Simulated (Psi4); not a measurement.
**CuNH2 (SMILES [NH2][Cu]) at r2SCAN/6-31G(d) (spherical functions, sweep point 4)**

What is the vertical singlet–triplet gap of CuNH2 at r2SCAN/6-31G* (spherical functions, sweep point 4)? 

The calculation is run with Psi4 1.11.

4 further runs of the same task are left out: 4 set aside as unsound or not needed.

## Step 1: The structure to begin with

CuNH2 has 4 atoms, charge 0, and is taken as a singlet. SMILES: `[NH2][Cu]`. The coordinates come from a PBE0-D4/def2-TZVP relaxation.

Bond lengths: N1–Cu2 1.830 Å, N1–H3 1.019 Å, N1–H4 1.019 Å. Angles: Cu2–N1–H3 107.0°, Cu2–N1–H4 107.0°, H3–N1–H4 104.5°.

## Step 2: The energy at r2SCAN/6-31G(d) (spherical functions, sweep point 4)

Contents of job.dat:

```
memory 1600 mb

molecule molecule1 {
  N     -0.277300     0.250900     0.117500
  Cu     1.383600    -0.301600     0.652600
  H     -0.862400    -0.581500     0.055500
  H     -0.188400     0.571900    -0.845900
  symmetry c1
}

set {
  basis                6-31G*
  puream               true
  scf_type             pk
  dft_radial_points    50
  dft_spherical_points 194
}

result = energy("r2scan")
print_variables()
```

Command:

```console
$ psi4 -i job.dat -o job.out -n 1
```

job.out:

```text
[...]
  Running in c1 symmetry.
[...]
  Nuclear repulsion =   79.397725323578655
[...]
  Multiplicity = 1
[...]
  Nalpha       = 19
  Nbeta        = 19
[...]
    Number of basis functions: 52
[...]
   @RKS iter   1: -1693.30378354739082    3.68521e-01   6.19612e-02 DIIS/ADIIS
[...]
   @RKS iter  13: -1696.06071477718319   -3.02020e-09   1.38461e-07 DIIS
[...]
    Orbital Energies [Eh]
    ---------------------
    Doubly Occupied:
       1A   -322.438208     2A    -38.623501     3A    -33.810897
       4A    -33.797849     5A    -33.797587     6A    -14.139182
       7A     -4.214129     8A     -2.713731     9A     -2.683940
      10A     -2.682763    11A     -0.770257    12A     -0.410379
      13A     -0.316682    14A     -0.227309    15A     -0.170414
      16A     -0.169816    17A     -0.155133    18A     -0.147673
      19A     -0.147010
[...]
  @RKS Final Energy: -1696.06071477718319
   => Energetics <=
    Nuclear Repulsion Energy =             79.3977253235786549
    One-Electron Energy =               -2521.4275165411918351
    Two-Electron Energy =                 820.8121505094468375
    DFT Exchange-Correlation Energy =     -74.8430740690166800
    Empirical Dispersion Energy =           0.0000000000000000
    VV10 Nonlocal Energy =                  0.0000000000000000
    Total Energy =                      -1696.0607147771831933
[...]
 Multipole Moments:
 ------------------------------------------------------------------------------------
     Multipole            Electronic (a.u.)      Nuclear  (a.u.)        Total (a.u.)
 ------------------------------------------------------------------------------------
 L = 1.  Multiply by 2.5417464519 to convert [e a0] to [Debye]
 Dipole X            :          5.2203223           -4.5308784            0.6894439
 Dipole Y            :         -1.2928298            0.8489829           -0.4438470
 Dipole Z            :          2.2496121           -2.3019292           -0.0523170
 Magnitude           :                                                    0.8216265
[...]
```

Wall time 2.8 s (1 thread of Intel Xeon 6975P-C (Granite Rapids), shared host); peak memory 0.35 GiB.

## Step 3: The triplet, same level

Contents of calc.inp:

```
memory 1600 MB

molecule molecule1 {
  0 3
  N     -0.277300     0.250900     0.117500
  Cu     1.383600    -0.301600     0.652600
  H     -0.862400    -0.581500     0.055500
  H     -0.188400     0.571900    -0.845900
  units angstrom
  symmetry c1
}

set globals {
  basis 6-31G*
  reference uks
  puream true
  scf_type pk
  dft_radial_points 50
  dft_spherical_points 194
  maxiter 150
}

energy('r2scan')
print_variables()
```

Command:

```console
$ psi4 calc.inp calc.out -n 1
```

calc.out:

```text
[...]
  Running in c1 symmetry.
[...]
  Nuclear repulsion =   79.397725323578655
[...]
  Multiplicity = 3
[...]
  Nalpha       = 20
  Nbeta        = 18
[...]
    Number of basis functions: 52
[...]
   @UKS iter   1: -1693.10874659760134    5.63557e-01   6.22685e-02 DIIS/ADIIS
[...]
   @UKS iter  16: -1696.02860343582915   -9.59699e-09   9.70995e-07 DIIS
[...]
   @S^2 Observed:                2.003646438E+00
[...]
    Orbital Energies [Eh]
    ---------------------
    Alpha Occupied:
       1A   -322.527373     2A    -38.726662     3A    -33.919838
       4A    -33.902247     5A    -33.884989     6A    -14.167208
       7A     -4.319525     8A     -2.829899     9A     -2.796984
      10A     -2.763397    11A     -0.807706    12A     -0.441844
      13A     -0.363790    14A     -0.316752    15A     -0.246932
      16A     -0.245958    17A     -0.243194    18A     -0.236621
      19A     -0.231586    20A     -0.146408
    Alpha Virtual:
      21A     -0.020079    22A     -0.016357    23A      0.032936
      24A      0.129965    25A      0.144593    26A      0.180995
[...]
  @UKS Final Energy: -1696.02860343582915
   => Energetics <=
    Nuclear Repulsion Energy =             79.3977253235786549
    One-Electron Energy =               -2518.8442656383085705
    Two-Electron Energy =                 818.1874454558482057
    DFT Exchange-Correlation Energy =     -74.7695085769474161
    Empirical Dispersion Energy =           0.0000000000000000
    VV10 Nonlocal Energy =                  0.0000000000000000
    Total Energy =                      -1696.0286034358291545
[...]
 Multipole Moments:
 ------------------------------------------------------------------------------------
     Multipole            Electronic (a.u.)      Nuclear  (a.u.)        Total (a.u.)
 ------------------------------------------------------------------------------------
 L = 1.  Multiply by 2.5417464519 to convert [e a0] to [Debye]
 Dipole X            :          4.2584116           -4.5308784           -0.2724668
 Dipole Y            :         -1.1226469            0.8489829           -0.2736640
 Dipole Z            :          1.7479868           -2.3019292           -0.5539423
 Magnitude           :                                                    0.6752646
[...]
```

Wall time 3.9 s (1 thread of Intel Xeon 6975P-C (Granite Rapids), shared host); peak memory 0.35 GiB.

## Step 4: What came out

Level: r2SCAN/6-31G* (spherical functions, sweep point 4).

```
                                        quantity           value
                           singlet: total energy  -1696.06071 Eh
                          singlet: dipole moment          2.09 D
                            singlet: HOMO energy        -4.00 eV
                            singlet: LUMO energy        -2.64 eV
                          singlet: HOMO–LUMO gap         1.36 eV
                           triplet: total energy  -1696.02860 Eh
                          triplet: dipole moment          1.72 D
     triplet: HOMO energy (highest over α and β)        -3.98 eV
                                   triplet: ⟨S²⟩           2.004
vertical energy of the triplet above the singlet        0.874 eV
```

**Reading.** At this shape the triplet lies 0.87 eV (84.3 kJ/mol) above the singlet.
